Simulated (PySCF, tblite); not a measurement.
# C₂H₉B₂N: geometry, infrared bands, NMR shifts and spin-spin couplings

Aim: predict the infrared bands, NMR shifts and spin-spin couplings of C₂H₉B₂N (`BNBCC`).

Computed with tblite 0.8.0 and PySCF 2.14.0, with density-fitted response routines of our own, on a single molecule in the gas phase. Atoms count from 0, in the outputs and in this text.

### Step 1. Starting geometry

14 atoms, charge 0, multiplicity 1; geometry from: force field or distance geometry start.

Bonds of the start (Å): B0–N1 1.54, N1–B2 1.51, B2–C3 1.59, C3–C4 1.52, B0–H5 1.18, B0–H6 1.19, N1–H7 1.07, B2–H8 1.19, C3–H9 1.11, C3–H10 1.10, C4–H11 1.13, C4–H12 1.10, C4–H13 1.10.

### Step 2. Relaxing the molecule with GFN2-xTB

The job: settings as JSON, then the geometry in Å.

```
{"job": {"kind": "relax", "xc": "GFN2-xTB", "basis": "xTB"}, "charge": 0, "multiplicity": 1}
B      2.399400    -0.418600     0.442700
N      0.964600    -0.121100     0.922700
B      0.422900     0.945500    -0.003100
C     -0.971400     0.830600    -0.756900
C     -1.958400    -0.067400    -0.022100
H      3.200600     0.390400     0.770000
H      2.590100    -0.885800    -0.636600
H      1.099800     0.378500     1.858400
H      1.209700     1.768100    -0.350300
H     -1.421000     1.847800    -0.792500
H     -0.811500     0.467900    -1.787000
H     -2.549000    -0.622300    -0.802900
H     -1.483500    -0.806400     0.636900
H     -2.693000     0.572200     0.498400
```

The run is started by

```
OMP_NUM_THREADS=1 python probes_run.py task.json out
```

This one command runs all jobs of the session in turn.

Standard output:

```text
step      E/eV     max force
  0    -387.18905    2.435
  1    -387.46060    1.628
  2    -387.65306    1.454
  3    -387.72219    0.937
  4    -387.81045    0.787
  5    -387.84521    0.654
  6    -387.90105    0.688
  7    -387.94487    0.750
  8    -388.01022    0.781
  9    -388.07064    0.814
 10    -388.15356    0.840
 11    -388.24812    0.784
 12    -388.33381    0.719
 13    -388.39828    0.672
 14    -388.46153    0.699
 15    -388.45635    1.226
 16    -388.55289    0.543
 17    -388.59323    0.623
 18    -388.65404    0.598
 19    -388.68871    0.563
 20    -388.73686    0.560
 21    -388.77864    0.502
 22    -388.80957    0.534
 23    -388.83621    0.474
 24    -388.86063    0.680
 25    -388.88068    0.553
 26    -388.89586    0.408
 27    -388.92101    0.438
 28    -388.94889    0.586
 29    -388.98742    0.585
 30    -389.02146    0.456
 31    -389.04687    0.535
 32    -389.06637    0.552
 33    -389.09287    0.536
 34    -389.11914    0.470
 35    -389.14590    0.491
 36    -389.15757    0.330
 37    -389.17265    0.216
 38    -389.18199    0.217
 39    -389.18714    0.218
 40    -389.19255    0.230
 41    -389.20047    0.241
 42    -389.21265    0.362
 43    -389.22481    0.346
 44    -389.23194    0.226
 45    -389.24030    0.260
 46    -389.25119    0.279
 47    -389.25969    0.371
 48    -389.27415    0.394
 49    -389.28647    0.368
 50    -389.29792    0.325
 51    -389.30956    0.258
 52    -389.31995    0.373
 53    -389.33060    0.286
 54    -389.33696    0.191
 55    -389.34210    0.259
 56    -389.34734    0.192
 57    -389.35276    0.169
 58    -389.35608    0.170
 59    -389.36021    0.224
 60    -389.36459    0.208
 61    -389.36866    0.189
 62    -389.37202    0.106
 63    -389.37334    0.116
 64    -389.37438    0.123
 65    -389.37729    0.172
 66    -389.37970    0.122
 67    -389.38159    0.113
 68    -389.38310    0.097
 69    -389.38468    0.091
 70    -389.38634    0.121
 71    -389.38769    0.119
 72    -389.38859    0.075
 73    -389.38927    0.070
 74    -389.38991    0.056
 75    -389.39049    0.065
 76    -389.39082    0.059
 77    -389.39105    0.037
 78    -389.39125    0.032
 79    -389.39148    0.046
 80    -389.39170    0.047
 81    -389.39191    0.036
 82    -389.39209    0.029
 83    -389.39222    0.019
 84    -389.39229    0.020
 85    -389.39234    0.020
 86    -389.39240    0.024
 87    -389.39247    0.025
 88    -389.39252    0.017
 89    -389.39255    0.011
 90    -389.39257    0.010
 91    -389.39259    0.011
 92    -389.39264    0.015
 93    -389.39268    0.016
 94    -389.39270    0.012
 95    -389.39272    0.011
 96    -389.39274    0.013
 97    -389.39277    0.017
 98    -389.39282    0.020
 99    -389.39287    0.016
100    -389.39291    0.018
101    -389.39296    0.021
102    -389.39304    0.028
103    -389.39316    0.031
104    -389.39329    0.028
105    -389.39339    0.024
106    -389.39348    0.022
107    -389.39358    0.022
108    -389.39367    0.023
109    -389.39375    0.019
110    -389.39379    0.017
111    -389.39383    0.016
112    -389.39386    0.016
113    -389.39389    0.011
114    -389.39391    0.006
```

Along the way: (not every step is listed)

```
step  energy from step 0 (eV)  largest force (eV/Å)
   0                   0.0000                2.4346
   1                  -0.2715                1.6277
   2                  -0.4640                1.4539
   3                  -0.5331                0.9372
   4                  -0.6214                0.7870
   5                  -0.6562                0.6545
   6                  -0.7120                0.6883
   7                  -0.7558                0.7503
   8                  -0.8212                0.7810
  18                  -1.4650                0.5982
  28                  -1.7598                0.5857
  38                  -1.9929                0.2169
  48                  -2.0851                0.3936
  58                  -2.1670                0.1704
  68                  -2.1941                0.0965
  78                  -2.2022                0.0317
  88                  -2.2035                0.0172
  98                  -2.2038                0.0197
 108                  -2.2046                0.0226
 109                  -2.2047                0.0193
 110                  -2.2047                0.0169
 111                  -2.2048                0.0163
 112                  -2.2048                0.0157
 113                  -2.2048                0.0112
 114                  -2.2049                0.0057
```

Distances of close pairs at the start and the end, largest changes first:

```
  bond  before (Å)  after (Å)  change (Å)
 B0–N1       1.542      1.406      -0.136
 N1–B2       1.513      1.412      -0.100
 N1–H7       1.069      1.012      -0.057
C4–H11       1.125      1.089      -0.036
 B0–H6       1.191      1.169      -0.022
 B2–H8       1.190      1.171      -0.019
 C3–H9       1.113      1.094      -0.018
C4–H13       1.104      1.089      -0.015
```

The end geometry stands in the next job.

### Step 3. Vibrational analysis with GFN2-xTB

The job: settings as JSON, then the geometry in Å.

```
{"job": {"kind": "ir", "xc": "GFN2-xTB", "basis": "xTB"}, "charge": 0, "multiplicity": 1}
B      2.491505     0.000379     0.758918
N      1.126982     0.093374     0.434266
B      0.512172     0.855251    -0.583805
C     -1.057879     0.830184    -0.808945
C     -1.881609    -0.048629     0.134645
H      2.825065    -0.691532     1.645234
H      3.268276     0.615350     0.138189
H      0.497473    -0.460068     1.001990
H      1.189434     1.518943    -1.271675
H     -1.435243     1.855708    -0.748192
H     -1.258045     0.519671    -1.839243
H     -2.942629     0.017341    -0.101405
H     -1.585619    -1.093149     0.049238
H     -1.750561     0.266729     1.168618
```

Standard output:

```text
mode    cm-1     km/mol
  1     101.0      8.80
  2     124.1      0.20
  3     175.0      0.84
  4     248.5      0.29
  5     321.6      1.09
  6     334.8      0.76
  7     512.7      5.55
  8     598.5      4.34
  9     794.8    153.47
 10     817.0      3.44
 11     862.6    181.57
 12     869.9     12.61
 13     899.2     14.20
 14     976.7     20.98
 15    1006.3     14.40
 16    1062.8     34.32
 17    1099.2      6.22
 18    1126.6     19.93
 19    1238.2      3.72
 20    1245.1     28.77
 21    1270.1     29.24
 22    1315.6      3.77
 23    1410.5    564.08
 24    1413.1    106.53
 25    1475.7      0.70
 26    1516.4      0.89
 27    1520.7      1.57
 28    2611.4    177.42
 29    2632.2     95.46
 30    2660.9    203.13
 31    2939.6     40.59
 32    2964.7     33.59
 33    3011.4     58.10
 34    3015.9     62.78
 35    3024.7     33.75
 36    3406.7      1.74
```

Which atoms move in the most intense modes:

```csv
cm⁻¹,km/mol,atoms
795,153.5,"B2 26 %, H8 25 %"
863,181.6,"H5 37 %, H6 32 %, B0 27 %"
1410,564.1,"N1 38 %, H7 14 %, B2 14 %, B0 11 %"
1413,106.5,"H12 23 %, H13 23 %, H11 22 %, C4 15 %"
2611,177.4,"H5 83 %, H6 11 %"
2632,95.5,H8 89 %
2661,203.1,H6 80 %
3016,62.8,"H13 45 %, H12 45 %"
```

### Step 4. Shielding tensors: PBE0/pcSseg-1

The job, as its differences from that of step 3:

```diff
@@ -1,2 +1,2 @@
-{"job": {"kind": "ir", "xc": "GFN2-xTB", "basis": "xTB"}, "charge": 0, "multiplicity": 1}
+{"job": {"kind": "nmr", "xc": "PBE0", "basis": "pcSseg-1"}, "charge": 0, "multiplicity": 1}
 B      2.491505     0.000379     0.758918
```

With the program's defaults for keys left out, this is: GIAO PBE0/pcSseg-1 NMR shielding, non-relativistic, gas phase.

Standard output:

```text
coarse grid: 10992 points
cycle   1  E = -185.8071548606  dE =  2.525e-01  |g| = 4.150e-01  |ddm| = 3.008e+00
cycle   2  E = -185.7987140058  dE =  8.441e-03  |g| = 4.766e-01  |ddm| = 6.954e-01
cycle   3  E = -185.8522109989  dE = -5.350e-02  |g| = 6.159e-02  |ddm| = 3.673e-01
cycle   4  E = -185.8529987637  dE = -7.878e-04  |g| = 2.255e-02  |ddm| = 5.461e-02
cycle   5  E = -185.8531023859  dE = -1.036e-04  |g| = 6.693e-03  |ddm| = 1.756e-02
cycle   6  E = -185.8531132214  dE = -1.084e-05  |g| = 8.772e-04  |ddm| = 6.140e-03
cycle   7  E = -185.8531134236  dE = -2.022e-07  |g| = 1.640e-04  |ddm| = 9.357e-04
final grid: 104176 points
cycle   8  E = -185.8776554314  dE = -3.916e-05  |g| = 8.356e-03  |ddm| = 2.601e-02
cycle   9  E = -185.8776472367  dE =  8.195e-06  |g| = 1.048e-02  |ddm| = 1.374e-02
cycle  10  E = -185.8776724528  dE = -2.522e-05  |g| = 1.035e-03  |ddm| = 7.148e-03
cycle  11  E = -185.8776726933  dE = -2.405e-07  |g| = 2.343e-04  |ddm| = 7.625e-04
cycle  12  E = -185.8776727048  dE = -1.148e-08  |g| = 6.277e-05  |ddm| = 2.093e-04
cycle  13  E = -185.8776727059  dE = -1.046e-09  |g| = 9.903e-06  |ddm| = 6.168e-05
cycle  14  E = -185.8776727059  dE = -2.376e-11  |g| = 2.553e-06  |ddm| = 1.159e-05
converged SCF energy = -185.8776727059

GIAO shielding tensors (ppm)
atom      isotropic    diamagn.    paramagn.     s11        s22        s33       span
  0 B       49.899     193.795    -143.895      5.698     26.343    117.657    111.958
  1 N       79.284     323.408    -244.124    -87.158     73.790    251.219    338.378
  2 B       44.437     192.807    -148.370    -10.903     35.759    108.455    119.358
  3 C      168.076     251.838     -83.763    145.917    178.514    179.796     33.879
  4 C      178.247     249.110     -70.863    173.030    175.391    186.320     13.290
  5 H       26.180      29.289      -3.109     24.148     26.716     27.677      3.529
  6 H       26.198      29.731      -3.532     23.956     26.833     27.806      3.850
  7 H       24.114      34.476     -10.361     20.380     23.532     28.431      8.051
  8 H       25.854      30.857      -5.003     23.598     25.753     28.210      4.612
  9 H       30.397      30.414      -0.017     25.626     29.107     36.458     10.832
 10 H       30.408      30.912      -0.504     25.656     29.102     36.465     10.809
 11 H       30.395      28.997       1.398     25.379     28.496     37.311     11.932
 12 H       30.778      32.008      -1.230     26.955     28.725     36.656      9.701
 13 H       30.785      31.538      -0.753     26.941     28.778     36.636      9.694
```

Run time: 16 s. Hardware: 1 thread of Arm Neoverse V1, shared host; peak memory 0.61 GiB.

The references, computed at this level on geometries of the same kind, shield at (ppm): 1H TMS 31.72, 13C TMS 186.9, 15N NH3 267.7, 11B BF3·OEt2 100.1. Their shielding less the atom's gives the shift. The references are single molecules in the gas phase, so shifts against H2O, NH3, PH3, H3PO4 or CFCl3 are not on the usual liquid scales and can be off by tens of ppm. Atoms listed in one row are averaged.

| atoms | environment | σ (ppm) | δ (ppm) | δ scaled to CDCl3 |
| --- | --- | --- | --- | --- |
| C3 | sp3 CH2 bonded to B | 168.1 | 18.8 | 16.5 |
| C4 | methyl carbon | 178.2 | 8.7 | 6.6 |
| H7 | hydrogen on a nitrogen bonded to 2 B | 24.11 | 7.60 | – |
| H8 | hydrogen on a boron bonded to C, N | 25.85 | 5.86 | – |
| H5, H6 | hydrogen on a boron bonded to N | 26.19 | 5.53 | – |
| H9, H10 | hydrogen on an sp3 CH2 bonded to B | 30.40 | 1.31 | 1.34 |
| H11, H12, H13 | hydrogen on a methyl carbon | 30.65 | 1.06 | 1.11 |
| B2 | boron bonded to C, N, H | 44.4 | 55.6 | – |
| B0 | boron bonded to N, 2 H | 49.9 | 50.2 | – |
| N1 | nitrogen bonded to 2 B, H | 79.3 | 188.4 | – |

The scaled column applies a straight-line fit of computed shieldings to shifts measured in CDCl3 (root-mean-square error 0.16 ppm for H, 1.9 ppm for C).

The run also stored atomic charges by several schemes (e):

```csv
atoms,Mulliken,IAO,Hirshfeld,ESP fit
B0,0.16,0.06,0.14,0.21
N1,-0.50,-0.42,-0.20,-0.29
B2,0.36,0.20,0.18,0.24
C3,-0.50,-0.41,-0.14,-0.05
C4,-0.31,-0.42,-0.12,-0.14
```

Mayer bond orders: B0–N1 1.25, N1–B2 1.19, B2–C3 0.98, C3–C4 1.07.

Orbitals, density, ELF and potential are computed afterwards from the orbital file.

Frontier orbitals at PBE0/pcSseg-1, with the share of their density that lies nearest to each atom:

```csv
orbital,energy (eV),lies on
HOMO,-8.62,C3 26 %; B2 20 %; H8 17 %
LUMO,-0.99,"B0 35 %; B2 27 %; H5, H6 about 10 % each"
```

ELF in a plane through or near 10 of the atoms.

Ten even steps from '0' (0.00) to '9' (1.00):
```
0000000000000000000000000000
0000000000000000000000000000
0000000000022000000000000000
0000000001899610000000000000
0000000005999930000000000000
0000021006999940011000000000
0002899701999754355200000000
0006999930362158346300000000
0007999951354249435200000000
0003899736687368467324200000
0000244839446201663899960000
0001589427689401417799970000
0004999962599701563799950000
0006999970399600354357610000
0001899950034000011000000000
0000167610000000000000000000
0000000000000000000000000000
0000000000000000000000000000
0000000000000000000000000000
0000000000000000000000000000
```
The map spans 11.6 Å across and 9.1 Å up, centred on the molecule. Atoms in the plane (x, y in Å): B0 (-2.6, -0.3), N1 (-1.2, -0.2), B2 (-0.4, 0.9), C3 (1.2, 0.7), C4 (1.8, -0.7), H5 (-3.2, -1.3), H6 (-3.2, 0.7), H7 (-0.7, -1.1), H8 (-0.8, 2.0), H11 (2.9, -0.7).

On the surface of density 0.002 e/bohr³ the electrostatic potential runs from -0.42 to 1.43 V.

(Continued in part 2 of 2.)
